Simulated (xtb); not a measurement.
# C2F3Si (SMILES [C]#C[Si](F)(F)F), run twice

Aim: energy and one-electron properties of C2F3Si at GFN2-xTB (ALPB toluene).

The results are computed with xtb 6.7.1.

1 further run of the same task is left out (set aside as unsound or not needed).

### Step 1. The system as given

C2F3Si has 6 atoms, charge 0, and is taken as a doublet. As SMILES, `[C]#C[Si](F)(F)F`. All atoms were displaced at random from a relaxed shape.

Bond lengths: C1–C2 1.347 Å, C2–Si3 1.724 Å, Si3–F4 1.571 Å, Si3–F5 1.514 Å, Si3–F6 1.577 Å. Angles: C1–C2–Si3 176.4°, C2–Si3–F4 112.2°, C2–Si3–F5 111.2°, C2–Si3–F6 107.2°, F4–Si3–F5 110.8°, F4–Si3–F6 109.3°, F5–Si3–F6 106.0°.

### Step 2. First attempt

xtb.inp reads:

```
$scc
   maxiterations=100
$end
```

coord reads:

```
$coord angs
    -0.3741350    -2.3438700     0.7356070  C
    -0.1769410    -1.2145940     0.2754850  C
     0.1245050     0.4212360    -0.1729000  Si
    -1.0813850     0.8748230    -1.2065460  F
     1.3920540     0.6319440    -0.7287310  F
     1.4120540     0.6319440    -0.7287310  F
$end
```

Launch:

```console
$ xtb coord --alpb toluene -u 1 --vfukui --input xtb.inp --parallel 1 > run.log 2> xtb.err
```

The program printed:

```text
* xtb version 6.7.1
[...]
      * Solvation model:               ALPB
        Solvent                        toluene
[...]
        Solvent mass                       7.8110E+01 g/mol
[...]
          :  # basis functions                  30          :
[...]
          :  # electrons                        33          :
[...]
          :  Hamiltonian                  GFN2-xTB          :
[...]
          :  net charge                          0          :
          :  unpaired electrons                  1          :
[...]
   *** convergence criteria satisfied after 26 iterations ***
[...]
         ::                     SUMMARY                     ::
         :::::::::::::::::::::::::::::::::::::::::::::::::::::
         :: total energy            1267.257694727054 Eh    ::
         :: w/o Gsasa/hb/shift      1267.258976886113 Eh    ::
         :: gradient norm          49225.247612179097 Eh/a0 ::
         :: HOMO-LUMO gap              1.115133039937 eV    ::
         ::.................................................::
         :: SCC energy               -14.466689888183 Eh    ::
         :: -> isotropic ES            4.253874007395 Eh    ::
         :: -> anisotropic ES          0.257922049420 Eh    ::
         :: -> anisotropic XC         -0.137999400579 Eh    ::
         :: -> dispersion             -0.005121349574 Eh    ::
         :: -> Gsolv                  -0.549445862915 Eh    ::
         ::    -> Gelec               -0.548163703856 Eh    ::
         ::    -> Gsasa               -0.003490302198 Eh    ::
         ::    -> Ghb                  0.000000000000 Eh    ::
         ::    -> Gshift               0.002208143139 Eh    ::
[...]
        17        1.0000            0.1863902               5.0719 (HOMO)
        18                          0.2273706               6.1871 (LUMO)
[...]
     #   Z          covCN         q      C6AA      α(0)
     1   6          0.986    -0.896    82.047    15.217
     2   6          1.868    -0.150    35.401     9.610
     3  14          3.008    -3.853   662.208    56.085
     4   9          0.704    -0.497    14.826     4.547
     5   9          1.687     2.705     1.047     1.209
     6   9          1.687     2.691     1.058     1.215
[...]
molecular dipole:
                 x           y           z       tot (Debye)
 q only:       15.091       6.869      -6.362
   full:       17.495       8.008      -8.188      53.149
molecular quadrupole (traceless):
[...]
          | TOTAL ENERGY             1267.257694727054 Eh   |
          | GRADIENT NORM           49225.247612179097 Eh/α |
          | HOMO-LUMO GAP               1.115133039937 eV   |
           -------------------------------------------------
[...]
```

Standard error:

```text
normal termination of xtb
```

Run time: 0.025 s. Hardware: 1 thread of Arm Neoverse V2, shared host.

### Step 3. Diagnosis

The program ended normally, but the settings are unsound, so its numbers aren't properties of the molecule.

Cause: two atoms lie on top of or far too near each other. As the program read them, the closest atoms are 0.02 Å apart, against 1.35 Å in the sound input.

### Step 4. Try two

.CHRG reads:

```
0
```

.UHF reads:

```
1
```

in.coord reads:

```
$coord angs
    -0.4079380    -2.4047390     0.7007420  C
    -0.1529010    -1.1491530     0.2846480  C
     0.0683030     0.4813140    -0.2285520  Si
    -1.0248710     0.9311960    -1.2625510  F
     1.4578540     0.6943600    -0.7900920  F
    -0.0246200     1.3907080     1.0565910  F
$end
```

Launch:

```console
$ xtb in.coord --vfukui --alpb toluene --iterations 100 > run.log
```

The program printed:

```text
* xtb version 6.7.1
[...]
      * Solvation model:               ALPB
        Solvent                        toluene
[...]
        Solvent mass                       7.8110E+01 g/mol
[...]
          :  # basis functions                  30          :
[...]
          :  # electrons                        33          :
[...]
          :  Hamiltonian                  GFN2-xTB          :
[...]
          :  net charge                          0          :
          :  unpaired electrons                  1          :
[...]
   *** convergence criteria satisfied after 13 iterations ***
[...]
         ::                     SUMMARY                     ::
         :::::::::::::::::::::::::::::::::::::::::::::::::::::
         :: total energy             -20.150605875093 Eh    ::
         :: w/o Gsasa/hb/shift       -20.149068749020 Eh    ::
         :: gradient norm              0.349406174362 Eh/a0 ::
         :: HOMO-LUMO gap              4.078383190231 eV    ::
         ::.................................................::
         :: SCC energy               -20.293952355425 Eh    ::
         :: -> isotropic ES            0.045268260698 Eh    ::
         :: -> anisotropic ES          0.000821596321 Eh    ::
         :: -> anisotropic XC         -0.001430903479 Eh    ::
         :: -> dispersion             -0.003753110793 Eh    ::
         :: -> Gsolv                  -0.001613724588 Eh    ::
         ::    -> Gelec               -0.000076598515 Eh    ::
         ::    -> Gsasa               -0.003745269211 Eh    ::
         ::    -> Ghb                  0.000000000000 Eh    ::
         ::    -> Gshift               0.002208143139 Eh    ::
[...]
        17        1.0002           -0.4467533             -12.1568 (HOMO)
        18                         -0.2968755              -8.0784 (LUMO)
[...]
     #   Z          covCN         q      C6AA      α(0)
     1   6          0.982    -0.022    36.572    10.158
     2   6          1.867    -0.062    32.803     9.251
     3  14          3.004     0.699   159.522    27.535
     4   9          0.705    -0.208    11.329     3.974
     5   9          0.706    -0.185    11.096     3.933
     6   9          0.705    -0.222    11.481     4.001
[...]
molecular dipole:
                 x           y           z       tot (Debye)
 q only:        0.027      -0.326      -0.035
   full:        0.042      -0.322      -0.090       0.858
molecular quadrupole (traceless):
[...]
          | TOTAL ENERGY              -20.150605875093 Eh   |
          | GRADIENT NORM               0.349406174362 Eh/α |
          | HOMO-LUMO GAP               4.078383190231 eV   |
           -------------------------------------------------
[...]
```

Standard error:

```text
normal termination of xtb
```

Wall time 0.025 s (1 thread of Arm Neoverse V2, shared host).

Atomic charges (e):

| atom | Mulliken |
| --- | --- |
| C1 | -0.022 |
| C2 | -0.062 |
| Si3 | +0.699 |
| F4 | -0.208 |
| F5 | -0.185 |
| F6 | -0.222 |

### Step 5. What came out

At GFN2-xTB (ALPB toluene):

| quantity | value |
| --- | --- |
| total energy | -20.15061 Eh |
| dipole moment | 0.86 D |
| HOMO energy (partly filled) | -12.16 eV |
| LUMO energy | -8.08 eV |
| dispersion energy | -9.85 kJ/mol |
| solvent term in the energy | -4.2 kJ/mol |
| mean polarisability (D4 model) | 58.9 bohr³ |

The first attempt's energy was +35032.165 eV off this one.
